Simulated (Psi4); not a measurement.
**HF/STO-3G run of B2H4F2 (SMILES [BH2-]1[F+][BH2-][F+]1)**

Aim: the vertical ionisation energy of B2H4F2 at HF/STO-3G, from 2 runs. 

The results are computed with Psi4 1.11.

### Step 1. The system as given

The species is B2H4F2 (8 atoms), meant as a singlet with charge 0. As SMILES, `[BH2-]1[F+][BH2-][F+]1`. Geometry: relaxed at PBE0-D4/def2-TZVP.

Bond lengths: B1–F2 1.538 Å, F2–B3 1.538 Å, B1–F4 1.538 Å, B3–F4 1.538 Å, B1–H5 1.190 Å, B1–H6 1.190 Å, B3–H7 1.190 Å, B3–H8 1.190 Å. Some angles: B1–F2–B3 91.9°, F2–B1–F4 88.1°, F2–B3–F4 88.1°, B1–F4–B3 91.9°, F2–B1–H5 110.0°, F2–B1–H6 110.0°, F4–B1–H5 110.0°, F4–B1–H6 110.0°, F2–B3–H7 110.0°, F2–B3–H8 110.0°.

### Step 2. The energy at HF/STO-3G

Contents of job.inp:

```
memory 2200 mb

molecule {
  0 1
  B     -0.488000     0.947300    -0.293800
  F      0.637300     0.536000     0.670600
  B      0.488000    -0.947200     0.293900
  F     -0.636800    -0.535900    -0.671100
  H     -0.036000     1.557300    -1.210300
  H     -1.440200     1.308400     0.322000
  H      1.440200    -1.309100    -0.321600
  H      0.035400    -1.556800     1.210300
  symmetry c1
}

set {
  basis STO-3G
  reference rhf
  puream true
  e_convergence 1e-09
  d_convergence 1e-08
  scf_type pk
}

e_tot, wfn = energy("scf", return_wfn=True)
oeprop(wfn, "QUADRUPOLE", "WIBERG_LOWDIN_INDICES", "DIPOLE")
```

On the command line:

```console
$ psi4 job.inp job.out -n 1
```

job.out:

```text
[...]
  Running in c1 symmetry.
[...]
  Nuclear repulsion =  118.500675990828697
[...]
  Multiplicity = 1
[...]
  Nalpha       = 16
  Nbeta        = 16
[...]
    Number of basis functions: 24
[...]
   @RHF iter   1:  -247.21998129685562   -2.84056e+00   1.22357e-02 ADIIS/DIIS
[...]
   @RHF iter   9:  -247.28585222504140   -7.67386e-13   1.67297e-09 DIIS
[...]
    Orbital Energies [Eh]
    ---------------------
    Doubly Occupied:
       1A    -26.068261     2A    -26.067918     3A     -7.475351
       4A     -7.474836     5A     -1.613315     6A     -1.551104
       7A     -0.766603     8A     -0.737662     9A     -0.671800
      10A     -0.638106    11A     -0.579573    12A     -0.578244
      13A     -0.538252    14A     -0.488907    15A     -0.473894
      16A     -0.413433
[...]
  @RHF Final Energy:  -247.28585222504140
   => Energetics <=
    Nuclear Repulsion Energy =            118.5006759908286966
    One-Electron Energy =                -579.2985406786195881
    Two-Electron Energy =                 213.5120124627494818
    Total Energy =                       -247.2858522250413955
[...]
 Multipole Moments:
 ------------------------------------------------------------------------------------
     Multipole            Electronic (a.u.)      Nuclear  (a.u.)        Total (a.u.)
 ------------------------------------------------------------------------------------
 L = 1.  Multiply by 2.5417464519 to convert [e a0] to [Debye]
 Dipole X            :          0.0011061           -0.0010280            0.0000780
 Dipole Y            :          0.0006207           -0.0003753            0.0002454
 Dipole Z            :         -0.0006514            0.0007458            0.0000944
 Magnitude           :                                                    0.0002743
 L = 2.  Multiply by 1.3450342976 to convert [e a0^2] to [Debye ang]
 Quadrupole XX       :        -66.3475665           49.4140044          -16.9335621
 Quadrupole XY       :          9.1242963           -8.4198277            0.7044686
[...]
```

Wall time 1.4 s (1 thread of Intel Xeon 6975P-C (Granite Rapids), shared host); peak memory 0.18 GiB.

### Step 3. The doublet cation, same level

Contents of calc.in:

```
memory 2200 MB

molecule {
  1 2
  B     -0.488000     0.947300    -0.293800
  F      0.637300     0.536000     0.670600
  B      0.488000    -0.947200     0.293900
  F     -0.636800    -0.535900    -0.671100
  H     -0.036000     1.557300    -1.210300
  H     -1.440200     1.308400     0.322000
  H      1.440200    -1.309100    -0.321600
  H      0.035400    -1.556800     1.210300
  symmetry c1
  no_reorient
  no_com
}

set basis STO-3G
set reference uhf
set puream true
set e_convergence 1e-09
set d_convergence 1e-08
set scf_type pk
set maxiter 100

energy_value, wavefunction = energy('hf', return_wfn=True)
oeprop(wavefunction, 'QUADRUPOLE', 'DIPOLE', 'MULLIKEN_CHARGES')
```

On the command line:

```console
$ psi4 calc.in calc.out -n 1
```

calc.out:

```text
[...]
  Running in c1 symmetry.
[...]
  Nuclear repulsion =  118.500675990828697
[...]
  Multiplicity = 2
[...]
  Nalpha       = 16
  Nbeta        = 15
[...]
    Number of basis functions: 24
[...]
   @UHF iter   1:  -246.80070099688498   -2.42128e+00   1.34173e-02 ADIIS/DIIS
[...]
   @UHF iter  21:  -246.88222287990425   -1.90425e-12   7.58602e-09 DIIS
[...]
   @S^2 Observed:                7.609001116E-01
[...]
    Orbital Energies [Eh]
    ---------------------
    Alpha Occupied:
       1A    -26.451133     2A    -26.450420     3A     -7.794534
       4A     -7.793971     5A     -1.954927     6A     -1.893893
       7A     -1.084153     8A     -1.060288     9A     -1.010250
      10A     -0.968029    11A     -0.932090    12A     -0.877794
      13A     -0.871797    14A     -0.799626    15A     -0.784179
      16A     -0.736526
    Alpha Virtual:
      17A      0.067291    18A      0.195280    19A      0.203908
      20A      0.255303    21A      0.394105    22A      0.417839
      23A      0.434674    24A      0.473043
[...]
  @UHF Final Energy:  -246.88222287990425
   => Energetics <=
    Nuclear Repulsion Energy =            118.5006759908286966
    One-Electron Energy =                -569.1631954371541724
    Two-Electron Energy =                 203.7802965664212138
    Total Energy =                       -246.8822228799042477
  UHF NO Occupations:
  HONO-2 :   14  A 1.9982966
  HONO-1 :   15  A 1.9981882
  HONO-0 :   16  A 1.0000000
  LUNO+0 :   17  A 0.0018118
  LUNO+1 :   18  A 0.0017034
[...]
 Multipole Moments:
 ------------------------------------------------------------------------------------
     Multipole            Electronic (a.u.)      Nuclear  (a.u.)        Total (a.u.)
 ------------------------------------------------------------------------------------
 L = 1.  Multiply by 2.5417464519 to convert [e a0] to [Debye]
 Dipole X            :         -0.0072191            0.0073699            0.0001509
 Dipole Y            :         -0.0046274            0.0022677           -0.0023597
 Dipole Z            :          0.0066399           -0.0068030           -0.0001631
 Magnitude           :                                                    0.0023701
 L = 2.  Multiply by 1.3450342976 to convert [e a0^2] to [Debye ang]
 Quadrupole XX       :        -62.7541687           49.4140061          -13.3401626
 Quadrupole XY       :          7.1897694           -8.4198272           -1.2300578
[...]
  Mulliken Charges: (a.u.)
   Center  Symbol    Alpha    Beta     Spin     Total
       1     B     2.30956  2.34975 -0.04019  0.34069
       2     F     4.61654  4.40867  0.20787 -0.02520
       3     B     2.30955  2.34965 -0.04011  0.34080
       4     F     4.61711  4.40751  0.20960 -0.02461
       5     H     0.53675  0.37133  0.16542  0.09193
       6     H     0.53678  0.37126  0.16552  0.09196
       7     H     0.53686  0.37092  0.16595  0.09222
       8     H     0.53686  0.37092  0.16594  0.09222
   Total alpha = 16.00000, Total beta = 15.00000, Total charge =  1.00000
[...]
```

Run time: 1.4 s. Hardware: 1 thread of Intel Xeon 6975P-C (Granite Rapids), shared host; peak memory 0.18 GiB.

### Step 4. What came out

At HF/STO-3G:

| quantity | value |
| --- | --- |
| singlet B2H4F2: total energy | -247.28585 Eh |
| singlet B2H4F2: dipole moment | 0.00 D |
| singlet B2H4F2: HOMO energy | -11.25 eV |
| singlet B2H4F2: LUMO energy | 9.89 eV |
| singlet B2H4F2: HOMO–LUMO gap | 21.14 eV |
| doublet cation: total energy | -246.88222 Eh |
| doublet cation: HOMO energy (highest over α and β) | -18.30 eV |
| doublet cation: LUMO energy (lowest over α and β) | -10.68 eV |
| doublet cation: ⟨S²⟩ | 0.761 |
| vertical ionisation energy (to the doublet cation) | 10.983 eV |

In words: The vertical ionisation energy comes to 10.98 eV (253 kcal/mol). −ε(HOMO) before ionisation, 11.25 eV, is 0.27 eV above this ionisation energy. In a minimal basis such a difference can be off by several eV, whatever the method. Mulliken charges (doublet cation) run from -0.03 on F2 to +0.34 on B3; they depend strongly on the basis.
